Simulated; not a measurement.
# NaSe: one candidate structure, part 2 of 2

Where does NaSe go from the start given, tenorite type (C2/c, No. 15)?

DFT PBE, scalar-relativistic, plane waves, PAW.

## 4. Relaxing cell and atoms

input.yaml

```yaml
crystal:
  lattice:
    - [4.344654487, -2.553494166, 0.0]
    - [4.344654487, 2.553494166, 0.0]
    - [-1.1315933378, 0.0, 5.2858310726]
  atoms:
    - { symbol: Na, position: [0.0, 0.5, 0.0] }
    - { symbol: Na, position: [0.5, 0.0, 0.5] }
    - { symbol: Se, position: [0.5828008022, 0.4171991978, 0.25] }
    - { symbol: Se, position: [0.4171991978, 0.5828008022, 0.75] }
basis:
  ecutwfc: 420
kpoints:
  mp_grid: { grid: [10, 10, 10] }
hamiltonian:
  xc: pbe
scf:
  occupations: { method: gaussian, width: 0.1 }
output:
  forces: true
  stress: true
  eigenvalues: true
relax:
  adjacent_minimum: "off"
  f_tol: 0.01
  max_steps: 80
  cell: { stress_tol: 0.05 }
```

The run is started by

```sh
$ dft run input.yaml --threads 1 --pin off --max-ram 2560MiB --backend cpu --events-out ev --progress --plain --runs-dir out
```

The program printed:

```text
Warning: RAYON_NUM_THREADS=1 ignored (pool sized by the plan → 1); use --threads N
Engine: dft, x86_64-unknown-linux-gnu
Pseudopotentials: kind: paw
Pseudopotential: Na, paw, valence charge 9, recommended cutoff 420 eV (normal), Na.paw
Pseudopotential: Se, paw, valence charge 16, recommended cutoff 420 eV (normal), Se.paw
Functional definition: PBE
  parameter kappa = 0.804
  parameter beta = 0.06672455060314922
  exchange = pbe_x(kappa = kappa, mu = beta*pi^2/3)
  correlation = pbe_c(beta = beta)
Crystal: 4 atoms, lattice volume = 117.283 Å³
Basis set: ecut = 420 eV, 2321 PW (Γ), exchange–correlation on 72×72×80 points (8 copies of the dense FFT grid, shifted against one another)
Bands: 30, of which v1, the nominal top of the filled ones, is band 25 counted from 1 (24 counted from 0)
Symmetry: 4 space group operations
Space group: C2/c (ITA 15), of the structure as read, at distance tolerance 4.9e-5 Å
k-points: 282 of 1000
Non-local potential: Na, projectors of the file, l = 0: 3, l = 1: 2, l = 2: 1
Non-local potential: Se, projectors of the file, l = 0: 2, l = 1: 2, l = 2: 3, l = 3: 1
PAW form: soft (Blöchl's): semilocal exchange-correlation on the pseudo side does not see the compensation charge
PAW one-centre angular grid: Na, 110 points (default); XC on 64 Gauss nodes
PAW one-centre angular grid: Se, 590 points (default); XC on 64 Gauss nodes
Initial density: superposition of atomic densities (neutral atoms: chi_scale 0, normalization atom), corrected by the library's trained network
Initial wavefunctions: pseudopotential atomic-orbital guess
Functional: x = pbe(κ = 0.804, μ = 0.2195149727645171), c = pbe(β = 0.06672455060314922)
SCF iter   1: F=—  HF=-13913.816926 eV  |F-HF|=—  |Δ(HF+E_count)|=         —  Δρ=1.57e-3  dr2=2.28e-3  ethr=1.77e-3  ⟨swp⟩=5.9  Hψ=33463  notcnv=0
preconditioner: auto → LDOS  [metal: Δε(μ)=0.005 eV  Ē_g=9.064 eV  σ=0.100 eV  W_gap=0.03  n_scr=20 (ndim 8)  ℏωp=12.8 eV  f_vac=0.260  D(μ)=2.18/eV (n_scr^D=14)  β→1.0]
SCF iter   2: F=—  HF=-13913.816057 eV  |F-HF|=—  |Δ(HF+E_count)|=   8.69e-4  Δρ=6.67e-4  dr2=5.69e-4  ethr=4.57e-6  ⟨swp⟩=2.0  Hψ=17762  notcnv=0
SCF iter   3: F=—  HF=-13913.815853 eV  |F-HF|=—  |Δ(HF+E_count)|=   2.05e-4  Δρ=1.78e-4  dr2=3.50e-5  ethr=1.14e-6  ⟨swp⟩=2.0  Hψ=14547  notcnv=0
SCF iter   4: F=—  HF=-13913.815873 eV  |F-HF|=—  |Δ(HF+E_count)|=   2.02e-5  Δρ=4.27e-5  dr2=1.79e-6  ethr=6.99e-8  ⟨swp⟩=2.0  Hψ=14726  notcnv=0
SCF iter   5: F=—  HF=-13913.815875 eV  |F-HF|=—  |Δ(HF+E_count)|=   1.54e-6  Δρ=1.17e-5  dr2=1.58e-7  ethr=3.59e-9  ⟨swp⟩=2.0  Hψ=14726  notcnv=0
SCF iter   6: F=-13913.815875 eV  HF=-13913.815875 eV  |F-HF|=1.31e-8  |Δ(HF+E_count)|=   4.15e-8  Δρ=3.48e-6  dr2=1.01e-8  ethr=2.00e-10  ⟨swp⟩=7.0  Hψ=34603  notcnv=0
SCF 1 converged in 6 iterations: F = -13913.815875 eV  dr2 = 1.01e-8
relax step   1: F+E_penalty+E_count = -13913.81587462 eV  Δ(F+E_penalty+E_count) = +0.000e0 eV  max|allowed force component| = 1.318e-1 eV/Å  Δτ_max = 0.0000 Å  P = -0.359 GPa  Ω = 117.283 Å³  (6 SCF iters, dr2 threshold 1.00e-7 eV, accepted)
Crystal: 4 atoms, lattice volume = 116.614 Å³
Basis set: ecut = 420 eV, 2309 PW (Γ), exchange–correlation on 72×72×80 points (8 copies of the dense FFT grid, shifted against one another)
Initial density: handed on by an earlier stage of this run
Initial wavefunctions: those handed on with the density
iter 1 solved again at ethr=1.45e-5 eV; its pass at ethr=3.10e-3 eV (dr2=7.26e-3 eV) is discarded
SCF iter   1: F=—  HF=-13913.821524 eV  |F-HF|=—  |Δ(HF+E_count)|=         —  Δρ=3.07e-3  dr2=7.16e-3  ethr=1.45e-5  ⟨swp⟩=1.8  Hψ=41997  notcnv=0
preconditioner: auto → LDOS  [metal: Δε(μ)=0.001 eV  Ē_g=9.095 eV  σ=0.100 eV  W_gap=0.00  n_scr=20 (ndim 8)  ℏωp=12.9 eV  f_vac=0.266  D(μ)=2.21/eV (n_scr^D=14)  β→1.0]
SCF iter   2: F=—  HF=-13913.820633 eV  |F-HF|=—  |Δ(HF+E_count)|=   8.92e-4  Δρ=1.40e-3  dr2=2.79e-3  ethr=1.43e-5  ⟨swp⟩=2.0  Hψ=16138  notcnv=0
SCF iter   3: F=—  HF=-13913.819573 eV  |F-HF|=—  |Δ(HF+E_count)|=   1.06e-3  Δρ=1.95e-4  dr2=1.72e-5  ethr=5.58e-6  ⟨swp⟩=2.9  Hψ=13376  notcnv=0
SCF iter   4: F=—  HF=-13913.819605 eV  |F-HF|=—  |Δ(HF+E_count)|=   3.23e-5  Δρ=3.59e-5  dr2=1.82e-6  ethr=3.45e-8  ⟨swp⟩=2.0  Hψ=14977  notcnv=0
SCF iter   5: F=-13913.819604 eV  HF=-13913.819604 eV  |F-HF|=3.06e-7  |Δ(HF+E_count)|=   1.38e-6  Δρ=1.42e-5  dr2=1.52e-7  ethr=8.00e-10  ⟨swp⟩=6.4  Hψ=37207  notcnv=0
SCF 2 converged in 5 iterations: F = -13913.819604 eV  dr2 = 1.52e-7
relax step   2: F+E_penalty+E_count = -13913.81960419 eV  Δ(F+E_penalty+E_count) = -3.730e-3 eV  max|allowed force component| = 9.649e-2 eV/Å  Δτ_max = 0.0377 Å  P = +0.097 GPa  Ω = 116.614 Å³  energy of the carried Pulay correction = +2.325e-5 eV  (5 SCF iters, dr2 threshold 4.00e-7 eV, accepted)
Crystal: 4 atoms, lattice volume = 116.436 Å³
Basis set: ecut = 420 eV, 2297 PW (Γ), exchange–correlation on 72×72×80 points (8 copies of the dense FFT grid, shifted against one another)
iter 1 solved again at ethr=3.74e-6 eV; its pass at ethr=3.10e-3 eV (dr2=1.87e-3 eV) is discarded
SCF iter   1: F=—  HF=-13913.821938 eV  |F-HF|=—  |Δ(HF+E_count)|=         —  Δρ=1.56e-3  dr2=1.83e-3  ethr=3.74e-6  ⟨swp⟩=2.9  Hψ=40262  notcnv=0
preconditioner: auto → LDOS  [metal: Δε(μ)=0.003 eV  Ē_g=9.085 eV  σ=0.100 eV  W_gap=0.02  n_scr=20 (ndim 8)  ℏωp=12.9 eV  f_vac=0.267  D(μ)=2.20/eV (n_scr^D=14)  β→1.0]
SCF iter   2: F=—  HF=-13913.821731 eV  |F-HF|=—  |Δ(HF+E_count)|=   2.07e-4  Δρ=7.28e-4  dr2=7.67e-4  ethr=3.66e-6  ⟨swp⟩=2.0  Hψ=15272  notcnv=0
SCF iter   3: F=—  HF=-13913.821438 eV  |F-HF|=—  |Δ(HF+E_count)|=   2.94e-4  Δρ=9.97e-5  dr2=4.10e-6  ethr=1.53e-6  ⟨swp⟩=3.0  Hψ=13285  notcnv=0
SCF iter   4: F=—  HF=-13913.821453 eV  |F-HF|=—  |Δ(HF+E_count)|=   1.55e-5  Δρ=1.85e-5  dr2=4.63e-7  ethr=8.00e-10  ⟨swp⟩=6.7  Hψ=38231  notcnv=0
SCF iter   5: F=-13913.821453 eV  HF=-13913.821453 eV  |F-HF|=7.88e-8  |Δ(HF+E_count)|=   4.52e-7  Δρ=7.30e-6  dr2=3.80e-8  ethr=8.00e-10  ⟨swp⟩=5.0  Hψ=35247  notcnv=0
SCF 3 converged in 5 iterations: F = -13913.821453 eV  dr2 = 3.80e-8
relax step   3: F+E_penalty+E_count = -13913.82145273 eV  Δ(F+E_penalty+E_count) = -1.849e-3 eV  max|allowed force component| = 3.183e-3 eV/Å  Δτ_max = 0.0190 Å  P = -0.023 GPa  Ω = 116.436 Å³  energy of the carried Pulay correction = +2.948e-5 eV  (5 SCF iters, dr2 threshold 4.00e-7 eV, accepted)
Crystal: 4 atoms, lattice volume = 116.273 Å³
Basis set: ecut = 420 eV, 2293 PW (Γ), exchange–correlation on 72×72×80 points (8 copies of the dense FFT grid, shifted against one another)
iter 1 solved again at ethr=4.12e-8 eV; its pass at ethr=3.10e-3 eV (dr2=2.06e-5 eV) is discarded
SCF iter   1: F=—  HF=-13913.821541 eV  |F-HF|=—  |Δ(HF+E_count)|=         —  Δρ=1.47e-4  dr2=2.03e-5  ethr=4.12e-8  ⟨swp⟩=2.0  Hψ=39390  notcnv=0
preconditioner: auto → LDOS  [metal: Δε(μ)=0.002 eV  Ē_g=9.089 eV  σ=0.100 eV  W_gap=0.01  n_scr=20 (ndim 8)  ℏωp=12.9 eV  f_vac=0.265  D(μ)=2.20/eV (n_scr^D=14)  β→1.0]
SCF iter   2: F=—  HF=-13913.821552 eV  |F-HF|=—  |Δ(HF+E_count)|=   1.09e-5  Δρ=7.92e-5  dr2=8.20e-6  ethr=4.06e-8  ⟨swp⟩=2.0  Hψ=14977  notcnv=0
SCF iter   3: F=—  HF=-13913.821546 eV  |F-HF|=—  |Δ(HF+E_count)|=   5.67e-6  Δρ=9.64e-6  dr2=7.81e-8  ethr=1.64e-8  ⟨swp⟩=3.0  Hψ=15541  notcnv=0
SCF iter   4: F=—  HF=-13913.821546 eV  |F-HF|=—  |Δ(HF+E_count)|=   5.03e-8  Δρ=2.40e-6  dr2=4.93e-9  ethr=1.93e-11  ⟨swp⟩=5.7  Hψ=36442  notcnv=0
SCF iter   5: F=-13913.821546 eV  HF=-13913.821546 eV  |F-HF|=5.57e-10  |Δ(HF+E_count)|=   2.23e-9  Δρ=7.29e-7  dr2=6.48e-10  ethr=9.85e-12  ⟨swp⟩=4.1  Hψ=30435  notcnv=0
SCF 4 converged in 5 iterations: F = -13913.821546 eV  dr2 = 6.48e-10
relax step   4: F+E_penalty+E_count = -13913.82154631 eV  Δ(F+E_penalty+E_count) = -9.358e-5 eV  max|allowed force component| = 3.747e-3 eV/Å  Δτ_max = 0.0015 Å  P = -0.013 GPa  Ω = 116.273 Å³  energy of the carried Pulay correction = +3.517e-5 eV  (5 SCF iters, dr2 threshold 9.66e-9 eV, accepted)
Crystal: 4 atoms, lattice volume = 115.328 Å³
Basis set: ecut = 420 eV, 2269 PW (Γ), exchange–correlation on 72×72×80 points (8 copies of the dense FFT grid, shifted against one another)
iter 1 solved again at ethr=1.49e-6 eV; its pass at ethr=3.10e-3 eV (dr2=7.46e-4 eV) is discarded
SCF iter   1: F=—  HF=-13913.822082 eV  |F-HF|=—  |Δ(HF+E_count)|=         —  Δρ=8.70e-4  dr2=7.35e-4  ethr=1.49e-6  ⟨swp⟩=1.2  Hψ=40544  notcnv=0
preconditioner: auto → LDOS  [metal: Δε(μ)=0.001 eV  Ē_g=9.096 eV  σ=0.100 eV  W_gap=0.00  n_scr=20 (ndim 8)  ℏωp=12.9 eV  f_vac=0.260  D(μ)=2.19/eV (n_scr^D=14)  β→1.0]
SCF iter   2: F=—  HF=-13913.821970 eV  |F-HF|=—  |Δ(HF+E_count)|=   1.12e-4  Δρ=4.65e-4  dr2=2.76e-4  ethr=1.47e-6  ⟨swp⟩=2.0  Hψ=14977  notcnv=0
SCF iter   3: F=—  HF=-13913.821859 eV  |F-HF|=—  |Δ(HF+E_count)|=   1.12e-4  Δρ=5.85e-5  dr2=3.52e-6  ethr=5.51e-7  ⟨swp⟩=3.0  Hψ=15541  notcnv=0
SCF iter   4: F=—  HF=-13913.821871 eV  |F-HF|=—  |Δ(HF+E_count)|=   1.23e-5  Δρ=1.47e-5  dr2=1.81e-7  ethr=7.05e-9  ⟨swp⟩=2.0  Hψ=14977  notcnv=0
SCF iter   5: F=—  HF=-13913.821871 eV  |F-HF|=—  |Δ(HF+E_count)|=   4.82e-8  Δρ=4.91e-6  dr2=3.47e-8  ethr=3.62e-10  ⟨swp⟩=2.0  Hψ=15541  notcnv=0
SCF iter   6: F=-13913.821871 eV  HF=-13913.821871 eV  |F-HF|=5.82e-11  |Δ(HF+E_count)|=   1.91e-8  Δρ=1.40e-6  dr2=1.97e-9  ethr=1.60e-11  ⟨swp⟩=4.0  Hψ=30255  notcnv=0
SCF 5 converged in 6 iterations: F = -13913.821871 eV  dr2 = 1.97e-9
relax step   5: F+E_penalty+E_count = -13913.82187081 eV  Δ(F+E_penalty+E_count) = -3.245e-4 eV  max|allowed force component| = 9.079e-4 eV/Å  Δτ_max = 0.0083 Å  P = +0.016 GPa  Ω = 115.328 Å³  energy of the carried Pulay correction = +6.835e-5 eV  (6 SCF iters, dr2 threshold 7.98e-9 eV, accepted)
Basis set: ecut = 420 eV, 2269 PW (Γ), exchange–correlation on 72×72×72 points (8 copies of the dense FFT grid, shifted against one another)
Initial wavefunctions: pseudopotential atomic-orbital guess (no wavefunctions were taken with the density)
iter 1 solved again at ethr=8.24e-8 eV; its pass at ethr=3.10e-3 eV (dr2=4.12e-5 eV) is discarded
SCF iter   1: F=—  HF=-13913.820440 eV  |F-HF|=—  |Δ(HF+E_count)|=         —  Δρ=1.49e-4  dr2=7.45e-7  ethr=8.24e-8  ⟨swp⟩=3.0  Hψ=52258  notcnv=0
preconditioner: auto → LDOS  [metal: Δε(μ)=0.001 eV  Ē_g=9.105 eV  σ=0.100 eV  W_gap=0.01  n_scr=20 (ndim 8)  ℏωp=12.9 eV  f_vac=0.260  D(μ)=2.19/eV (n_scr^D=14)  β→1.0]
SCF iter   2: F=—  HF=-13913.821778 eV  |F-HF|=—  |Δ(HF+E_count)|=   1.34e-3  Δρ=9.92e-6  dr2=2.42e-7  ethr=1.49e-9  ⟨swp⟩=2.0  Hψ=15351  notcnv=0
SCF iter   3: F=—  HF=-13913.821777 eV  |F-HF|=—  |Δ(HF+E_count)|=   1.16e-6  Δρ=5.15e-6  dr2=2.15e-8  ethr=4.83e-10  ⟨swp⟩=2.0  Hψ=14977  notcnv=0
SCF iter   4: F=—  HF=-13913.821778 eV  |F-HF|=—  |Δ(HF+E_count)|=   1.13e-6  Δρ=1.37e-6  dr2=4.32e-9  ethr=4.29e-11  ⟨swp⟩=2.0  Hψ=14977  notcnv=0
SCF iter   5: F=—  HF=-13913.821778 eV  |F-HF|=—  |Δ(HF+E_count)|=   4.63e-9  Δρ=2.93e-7  dr2=1.11e-10  ethr=8.64e-12  ⟨swp⟩=2.0  Hψ=14977  notcnv=0
SCF iter   6: F=-13913.821778 eV  HF=-13913.821778 eV  |F-HF|=7.28e-12  |Δ(HF+E_count)|=  9.31e-10  Δρ=1.08e-7  dr2=1.46e-11  ethr=1.00e-12  ⟨swp⟩=4.0  Hψ=29994  notcnv=0
SCF 6 converged in 6 iterations: F = -13913.821778 eV  dr2 = 1.46e-11
relax step   6: F+E_penalty+E_count = -13913.82177791 eV  Δ(F+E_penalty+E_count) = +9.290e-5 eV  max|allowed force component| = 9.014e-4 eV/Å  Δτ_max = 0.0000 Å  P = +0.018 GPa  Ω = 115.328 Å³  stress off target by 4.05e-2 GPa  SCF on the basis re-selected at this cell (its energy is not comparable with the rows above)  (6 SCF iters)
basis re-selected at this cell: Δ(F+E_penalty+E_count) = +9.290e-5 eV, ΔP = +0.001 GPa vs the last step (what re-selecting the basis moved, of the pressure what is left beyond the Pulay correction that the steps carried, after the strain that the cell walked since its last selection, with what the two solves' SCF thresholds leave and, on support functions, any second-order correction that the steps lacked; it is no measure of the basis error at this ecutwfc). The dense FFT grid was sized anew with the basis: this SCF ran on 36×36×36 points, the steps before it on 36×36×40, so part of this shift can come from that change (see relax.cell in the input reference). This SCF's stress stands 4.05e-2 GPa from its target on what of the cell is left free (relax.cell.stress_tol is 5.00e-2 GPa) and its largest allowed force component is 9.01e-4 eV/Å (relax.f_tol is 1.00e-2 eV/Å): within both
SCF converged after 6 iterations
Free energy (F): -13913.821778 eV
Harris-Foulkes:  -13913.821778 eV  (|F-HF|=7.28e-12)
Internal energy: -13913.810819 eV  (E = F + TS)
E sigma→0 (E₀):  -13913.816299 eV
Entropy (-TS):   -0.010959 eV (-2.740 meV/atom)
Fermi energy:    4.012058 eV
--- Per-component energies (eV) ---
  E_band       = -1308.079503
  E_kinetic    = 478.084641
  E_local      = -8458.526749  (includes V_loc(G=0)·N_el)
  E_nonlocal   = -960.547566
  E_hartree    = 3786.061078
  E_xc         = -286.617183
  E_vxc        = -296.762827  (∫ρ·V_xc dr)
  E_paw        = -4349.213319  (= ΣΔE_a)
  E_vpaw       = 357.551998  (= ΣTr[D̂ρ^β])
  E_aug_tail   = -0.001236  (compensation charges beyond the density's cutoff)
  E_ewald      = -4123.050486
  E_smearing   = -0.010959  (= −TS)
  E_closure    = 0.000000  (closes the sum)
  Σ components = -13913.821778   (vs F -13913.821778, Δ=0.00e0)
--- Forces (eV/Å), atoms counted from 1 ---
  atom   1  Na    -0.00000000     0.00000000     0.00000000
  atom   2  Na    -0.00000000     0.00000000     0.00000000
  atom   3  Se    -0.00000000     0.00090137     0.00000000
  atom   4  Se     0.00000000    -0.00090137     0.00000000
  max |Σ_I F_I| component: 9.09e-28 eV/Å
--- Stress (GPa, compression-positive) ---
        0.018863       0.000000      -0.001239
        0.000000      -0.006374      -0.000000
       -0.001239      -0.000000       0.040391
  P = ⅓ Tr σ = 0.0176 GPa (0.176 kbar)
--- Band table (eV; the first three rows and the last of 282) ---
  k-point 0: bands = ["-47.9708", "-47.9692", "-43.2795", "-43.2601", "-43.2206", "-43.2192", "-43.1964", "-43.1895", "-43.0147", "-43.0146", "-43.0125", "-43.0119", "-19.9288", "-19.9179", "-19.9054", "-19.8853", "-19.8629", "-19.8542", "-9.2522", "-6.8017", "-0.5900", "1.5507", "2.1048", "3.0743", "3.2679", "5.4218", "6.5348", "8.7928", "9.5922", "9.8983"]
  k-point 1: bands = ["-47.9707", "-47.9692", "-43.2791", "-43.2607", "-43.2205", "-43.2191", "-43.1962", "-43.1897", "-43.0147", "-43.0146", "-43.0125", "-43.0119", "-19.9284", "-19.9180", "-19.9052", "-19.8859", "-19.8627", "-19.8545", "-9.2112", "-6.9003", "-0.4421", "1.5797", "2.1737", "3.0210", "3.2064", "5.3357", "6.5695", "8.6427", "9.6007", "9.8731"]
  k-point 2: bands = ["-47.9706", "-47.9694", "-43.2780", "-43.2624", "-43.2200", "-43.2190", "-43.1957", "-43.1902", "-43.0147", "-43.0146", "-43.0124", "-43.0120", "-19.9274", "-19.9183", "-19.9042", "-19.8875", "-19.8622", "-19.8551", "-9.0891", "-7.1636", "-0.0428", "1.6660", "2.3861", "2.8479", "3.0386", "5.1723", "6.5676", "8.2243", "9.5989", "9.7742"]
  k-point 281: bands = ["-47.9700", "-47.9700", "-43.2709", "-43.2709", "-43.2188", "-43.2188", "-43.1929", "-43.1929", "-43.0147", "-43.0147", "-43.0122", "-43.0122", "-19.9224", "-19.9224", "-19.8963", "-19.8963", "-19.8624", "-19.8624", "-8.2067", "-8.2067", "1.3478", "1.3478", "1.5396", "1.5396", "4.0098", "4.0098", "7.9358", "7.9358", "9.5842", "9.5842"]
--- Relaxed structure (5 steps of the walk, 5 accepted, 1 SCFs on fresh bases) ---
  F+E_penalty+E_count = -13913.82177791 eV   max|allowed force component| = 9.014e-4 eV/Å   (the final SCF, on the basis selected at the relaxed cell)
  cell:  # Å, volume = 115.3282 Å³
    - [4.37319049199375, -2.521058317238607, -0.007038006724266503]
    - [4.37319049199375, 2.521058317238607, -0.007038006724266503]
    - [-1.147588365247772, 0.0, 5.232118288177308]
  atoms:
    - { symbol: Na, position: [-6.984972496237862e-17, 0.5000000000000001, 0.0] }
    - { symbol: Na, position: [0.5000000000000001, -4.163336342344337e-17, 0.5] }
    - { symbol: Se, position: [0.5810414997365801, 0.41895850026341996, 0.25] }
    - { symbol: Se, position: [0.4189585002634199, 0.58104149973658, 0.7499999999999999] }
```

Run time: 2.1 min. Hardware: 1 thread of Intel Xeon 6975P-C (Granite Rapids), shared host; peak memory 0.94 GiB.

Relaxation path:

| step | E - E(step 1) (eV/cell) | largest force component (eV/Å) | pressure (GPa) | volume (Å³) |
| --- | --- | --- | --- | --- |
| 1 | 0.0000 | 0.1318 | -0.36 | 117.28 |
| 2 | -0.0037 | 0.0965 | 0.10 | 116.61 |
| 3 | -0.0056 | 0.0032 | -0.02 | 116.44 |
| 4 | -0.0057 | 0.0037 | -0.01 | 116.27 |
| 5 | -0.0060 | 0.0009 | 0.02 | 115.33 |
| 6 | -0.0059 | 0.0009 | 0.02 | 115.33 |

Step 1 is the start. Step 6 repeats the geometry before it on a plane-wave basis chosen anew for that cell, so its energy need not be comparable with the rows above.

Lengths and angles in the start's conventional setting:

|  | before | after | change |
| --- | --- | --- | --- |
| a (Å) | 8.689 | 8.746 | +0.7 % |
| b (Å) | 5.107 | 5.042 | -1.3 % |
| c (Å) | 5.406 | 5.356 | -0.9 % |
| β (°) | 102.08 | 102.46 | +0.4 % |
| volume (Å³/atom) | 29.32 | 28.83 | -1.7 % |
| shortest distance (Å) | 2.832 | 2.800 | -1.1 % |
| space group (0.01 Å) | C2/c | C2/c | same |

The run keeps the 4 symmetry operations of the start, so it could not have lowered the symmetry.

## 5. Changing settings: occupations.method tetrahedron_uncorrected, width left out

input.yaml

```yaml
crystal:
  lattice:
    - [4.373190492, -2.5210583172, -0.0070380067]
    - [4.373190492, 2.5210583172, -0.0070380067]
    - [-1.1475883652, 0.0, 5.2321182882]
  atoms:
    - { symbol: Na, position: [0.0, 0.5, 0.0] }
    - { symbol: Na, position: [0.5, 0.0, 0.5] }
    - { symbol: Se, position: [0.5810414997, 0.4189585003, 0.25] }
    - { symbol: Se, position: [0.4189585003, 0.5810414997, 0.75] }
basis:
  ecutwfc: 420
kpoints:
  mp_grid: { grid: [10, 10, 10] }
hamiltonian:
  xc: pbe
scf:
  occupations: { method: tetrahedron_uncorrected }
output:
  forces: true
  eigenvalues: true
  stress: true
```

The run is started by

```sh
$ dft run input.yaml --threads 1 --pin off --max-ram 2560MiB --backend cpu --events-out ev --progress --plain --runs-dir out
```

The program printed, cut to the lines that bear on the results:

```text
Warning: RAYON_NUM_THREADS=1 ignored (pool sized by the plan → 1); use --threads N
[...]
[... 4 set-up lines as earlier in the session ...]
[...]
Crystal: 4 atoms, lattice volume = 115.328 Å³
Basis set: ecut = 420 eV, 2269 PW (Γ), exchange–correlation on 72×72×72 points (8 copies of the dense FFT grid, shifted against one another)
Bands: 30, of which v1, the nominal top of the filled ones, is band 25 counted from 1 (24 counted from 0)
[... 2 set-up lines as earlier in the session ...]
k-points: 282 of 1000
[...]
SCF iter   1: F=—  HF=-13913.812980 eV  |F-HF|=—  |Δ(HF+E_count)|=         —  Δρ=1.58e-3  dr2=2.31e-3  ethr=1.77e-3  ⟨swp⟩=6.5  Hψ=33309  notcnv=0
[...]
SCF iter   7: F=-13913.812724 eV  HF=-13913.812724 eV  |F-HF|=2.82e-8  |Δ(HF+E_count)|=   9.57e-8  Δρ=5.86e-6  dr2=3.88e-8  ethr=2.00e-10  ⟨swp⟩=5.2  Hψ=31262  notcnv=0
[...]
SCF converged after 7 iterations
Free energy (F): -13913.812724 eV
[...]
E sigma→0 (E₀):  -13913.812724 eV
Entropy (-TS):   -0.000598 eV (-0.150 meV/atom)
Fermi energy:    4.009564 eV
[...]
--- Forces (eV/Å), atoms counted from 1 ---
  atom   1  Na     0.00000000     0.00000000     0.00000000
  atom   2  Na    -0.00000000     0.00000000     0.00000000
  atom   3  Se     0.00000000     0.00317657    -0.00000000
  atom   4  Se    -0.00000000    -0.00317657     0.00000000
[...]
--- Stress (GPa, compression-positive) ---
        0.015664       0.000000      -0.014172
        0.000000      -0.011217       0.000000
       -0.014171       0.000000       0.050292
  P = ⅓ Tr σ = 0.0182 GPa (0.182 kbar)
--- Band table (eV; the first three rows and the last of 282) ---
[...]
```

Run time: 20 s. Hardware: 1 thread of Intel Xeon 6975P-C (Granite Rapids), shared host; peak memory 0.86 GiB.

```csv
run,ending,energy change,pressure (GPa),gap (eV),force (eV/Å),cycles,time
step 4,converged,0,0.0,0.00,0.00,-,2.1 min
variant,converged,+0.9 meV/atom (σ→0),0.0,0.00,0.00,7,20 s
```

Changing the smearing moves the energy by +0.9 meV/atom (σ→0 values).

## 6. Results

This closing draws on all 2 parts. Changes of volume or cell count from the first structure of part 1.

Formation energies count from the elements, computed with the same settings in runs not shown here.

```
                          quantity                                                                       value
               cell (conventional)  a = 8.746 Å, b = 5.042 Å, c = 5.356 Å, α = 90.00°, β = 102.46°, γ = 90.00°
                       space group                                                               C2/c (No. 15)
                            volume                                                               28.83 Å³/atom
                   gap on the mesh                                                                none (metal)
formation energy from the elements                                                              -0.707 eV/atom
```

What this shows: The space group stayed C2/c, and from the first guess the volume went from 25.16 to 28.83 Å³/atom. With -0.71 eV/atom it lies under the elements, which doesn't yet make it stable against other compounds of them. The final runs have no spin polarisation, so no magnetic state was tried and one may lie lower.
